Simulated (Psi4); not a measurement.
# UHF/cc-pV(T+d)Z (density fitting, sweep point 4) run of C2H4ClSi (SMILES C=C[SiH]Cl)

What is the vertical electron affinity of C2H4ClSi at UHF/cc-pV(T+d)Z (density fitting, sweep point 4)? Input form: a Python script.

Program for the calculation: Psi4 1.11.

### 1 The structure to begin with

C2H4ClSi: 8 atoms, total charge 0, spin state doublet. As SMILES, `C=C[SiH]Cl`. The shape is that of a PBE0-D4/def2-TZVP optimisation.

Bond lengths: C1–C2 1.335 Å, C2–Si3 1.841 Å, Si3–Cl4 2.059 Å, C1–H5 1.087 Å, C1–H6 1.086 Å, C2–H7 1.088 Å, Si3–H8 1.489 Å. Angles: C1–C2–Si3 122.0°, C2–Si3–Cl4 111.3°, C1–C2–H7 119.1°, Si3–C2–H7 118.7°, C2–C1–H5 121.9°, C2–C1–H6 122.0°, C2–Si3–H8 111.0°, Cl4–Si3–H8 109.0°, H5–C1–H6 116.1°.

### 2 The energy at UHF/cc-pV(T+d)Z (density fitting, sweep point 4)

Input file run.py:

```python
import psi4

psi4.set_memory('1600 MB')
psi4.set_num_threads(1)
psi4.core.set_output_file('run.log', False)

molecule = psi4.geometry("""
0 2
C      0.647000     1.027000    -0.659700
C      0.628500    -0.066700     0.105400
Si    -0.903600    -0.642600     0.947100
Cl    -1.031600    -2.697900     0.941300
H     -0.256900     1.588200    -0.880600
H      1.563900     1.404900    -1.102500
H      1.561300    -0.591000     0.301600
H     -2.116300    -0.079100     0.291500
units angstrom
symmetry c1
""")

options = {'reference': 'uhf', 'puream': True, 'scf_type': 'df', 'maxiter': 100}
psi4.set_options(options)

E, wfn = psi4.energy('scf/cc-pV(T+d)Z', return_wfn=True)
print('E =', round(E, 9))
```

On the command line:

```
$ python run.py
```

run.log:

```text
[...]
  Running in c1 symmetry.
[...]
  Nuclear repulsion =  182.848461531702696
[...]
  Multiplicity = 2
[...]
  Nalpha       = 24
  Nbeta        = 23
[...]
    Number of basis functions: 194
[...]
   @DF-UHF iter   1:  -826.37288016536763   -5.62365e-01   2.45691e-03 ADIIS/DIIS
[...]
   @DF-UHF iter  13:  -826.55852387328400   -5.68085e-07   6.62079e-07 DIIS
[...]
   @S^2 Observed:                8.673094779E-01
[...]
    Orbital Energies [Eh]
    ---------------------
    Alpha Occupied:
       1A   -104.825834     2A    -68.818989     3A    -11.257294
       4A    -11.232709     5A    -10.552436     6A     -8.019856
       7A     -8.017887     8A     -8.017518     9A     -6.164822
      10A     -4.276472    11A     -4.268056    12A     -4.267118
      13A     -1.097389    14A     -1.055611    15A     -0.810982
      16A     -0.705256    17A     -0.635765    18A     -0.583892
      19A     -0.525486    20A     -0.494390    21A     -0.490737
      22A     -0.449071    23A     -0.417378    24A     -0.325502
    Alpha Virtual:
      25A      0.104450    26A      0.138177    27A      0.149623
[...]
  @DF-UHF Final Energy:  -826.55852387328400
   => Energetics <=
    Nuclear Repulsion Energy =            182.8484615317026964
    One-Electron Energy =               -1504.6878148311727728
    Two-Electron Energy =                 495.2808294261861306
    Total Energy =                       -826.5585238732840025
  UHF NO Occupations:
  HONO-2 :   22  A 1.9987814
  HONO-1 :   23  A 1.9427682
  HONO-0 :   24  A 1.0000000
  LUNO+0 :   25  A 0.0572318
  LUNO+1 :   26  A 0.0012186
[...]
 Multipole Moments:
 ------------------------------------------------------------------------------------
     Multipole            Electronic (a.u.)      Nuclear  (a.u.)        Total (a.u.)
 ------------------------------------------------------------------------------------
 L = 1.  Multiply by 2.5417464519 to convert [e a0] to [Debye]
 Dipole X            :         -2.7267827            3.0515260            0.3247433
 Dipole Y            :         -6.9788470            7.7245170            0.7456700
 Dipole Z            :          3.5250871           -3.7566111           -0.2315240
 Magnitude           :                                                    0.8456272
[...]
```

The script printed:

```text
E = -826.558523873
```

Wall time 6.9 s (1 thread of AMD EPYC 7B13 (Zen 3), shared host); peak memory 0.44 GiB.

### 3 The singlet anion at the same level

Input file c2h4clsi.py:

```python
import psi4

psi4.set_memory('1600 MB')
psi4.set_num_threads(1)
psi4.set_output_file('output.dat', False)

molecule = psi4.geometry("""
-1 1
C      0.647000     1.027000    -0.659700
C      0.628500    -0.066700     0.105400
Si    -0.903600    -0.642600     0.947100
Cl    -1.031600    -2.697900     0.941300
H     -0.256900     1.588200    -0.880600
H      1.563900     1.404900    -1.102500
H      1.561300    -0.591000     0.301600
H     -2.116300    -0.079100     0.291500
symmetry c1
""")

options = {'puream': True, 'scf_type': 'df'}
psi4.set_options(options)

E = psi4.energy("scf/cc-pV(T+d)Z")
print('E =', round(E, 9))
for k, v in sorted(psi4.core.scalar_variables().items()):
    print(f'{k:45s} {v:18.10f}')
```

On the command line:

```
$ python c2h4clsi.py
```

output.dat:

```text
[...]
  Running in c1 symmetry.
[...]
  Nuclear repulsion =  182.848461531702696
[...]
  Multiplicity = 1
[...]
  Nalpha       = 24
  Nbeta        = 24
[...]
    Number of basis functions: 194
[...]
   @DF-RHF iter   1:  -826.28314201550779   -4.72627e-01   3.10483e-03 ADIIS/DIIS
[...]
   @DF-RHF iter  10:  -826.54340047641688   -1.34481e-07   3.65422e-07 DIIS
[...]
    Orbital Energies [Eh]
    ---------------------
    Doubly Occupied:
       1A   -104.624740     2A    -68.548696     3A    -11.054320
       4A    -11.052521     5A    -10.352837     6A     -7.819420
       7A     -7.818494     8A     -7.818286     9A     -5.897632
      10A     -4.003469    11A     -4.002122    12A     -4.001850
      13A     -0.897598    14A     -0.860147    15A     -0.618263
      16A     -0.492023    17A     -0.438714    18A     -0.388655
      19A     -0.315883    20A     -0.299962    21A     -0.288312
      22A     -0.250511    23A     -0.219335    24A     -0.028094
[...]
  @DF-RHF Final Energy:  -826.54340047641688
   => Energetics <=
    Nuclear Repulsion Energy =            182.8484615317026964
    One-Electron Energy =               -1514.5998602416943868
    Two-Electron Energy =                 505.2079982335747559
    Total Energy =                       -826.5434004764169913
[...]
 Multipole Moments:
 ------------------------------------------------------------------------------------
     Multipole            Electronic (a.u.)      Nuclear  (a.u.)        Total (a.u.)
 ------------------------------------------------------------------------------------
 L = 1.  Multiply by 2.5417464519 to convert [e a0] to [Debye]
 Dipole X            :         -2.4901998            3.0515260            0.5613262
 Dipole Y            :         -8.2300858            7.7245170           -0.5055688
 Dipole Z            :          2.8810608           -3.7566111           -0.8755503
 Magnitude           :                                                    1.1564062
[...]
```

Standard output:

```text
E = -826.543400476
CURRENT ENERGY                                   -826.5434004764
CURRENT REFERENCE ENERGY                         -826.5434004764
DD SOLVATION ENERGY                                 0.0000000000
HF KINETIC ENERGY                                 826.8189061900
HF POTENTIAL ENERGY                             -1653.3623066665
HF TOTAL ENERGY                                  -826.5434004764
HF VIRIAL RATIO                                     1.9996667883
NUCLEAR REPULSION ENERGY                          182.8484615317
ONE-ELECTRON ENERGY                             -1514.5998602417
PCM POLARIZATION ENERGY                             0.0000000000
PE ENERGY                                           0.0000000000
SCF ITERATION ENERGY                             -826.5434004764
SCF ITERATIONS                                     10.0000000000
SCF TOTAL ENERGY                                 -826.5434004764
TWO-ELECTRON ENERGY                               505.2079982336
```

Run time: 5.1 s. Hardware: 1 thread of AMD EPYC 7B13 (Zen 3), shared host; peak memory 0.43 GiB.

### 4 Results

At UHF/cc-pV(T+d)Z (density fitting, sweep point 4):

| quantity | value |
| --- | --- |
| doublet C2H4ClSi: total energy | -826.55852 Eh |
| doublet C2H4ClSi: dipole moment | 2.15 D |
| doublet C2H4ClSi: HOMO energy (highest over α and β) | -8.86 eV |
| doublet C2H4ClSi: LUMO energy (lowest over α and β) | 1.41 eV |
| doublet C2H4ClSi: ⟨S²⟩ | 0.867 |
| singlet anion: total energy | -826.54340 Eh |
| singlet anion: HOMO energy | -0.76 eV |
| singlet anion: LUMO energy | 7.94 eV |
| singlet anion: HOMO–LUMO gap (to an unbound level, set by the basis) | 8.70 eV |
| vertical electron affinity (to the singlet anion) | -0.412 eV |

**Reading.** The anion lies 0.41 eV (39.7 kJ/mol) above the neutral: the electron isn't bound at this level, and such a value depends on the basis. Hartree–Fock misses the correlation that binds many anions. ⟨S²⟩ (doublet C2H4ClSi) is 0.87 where a pure doublet has 0.75: the reference is spin-contaminated.
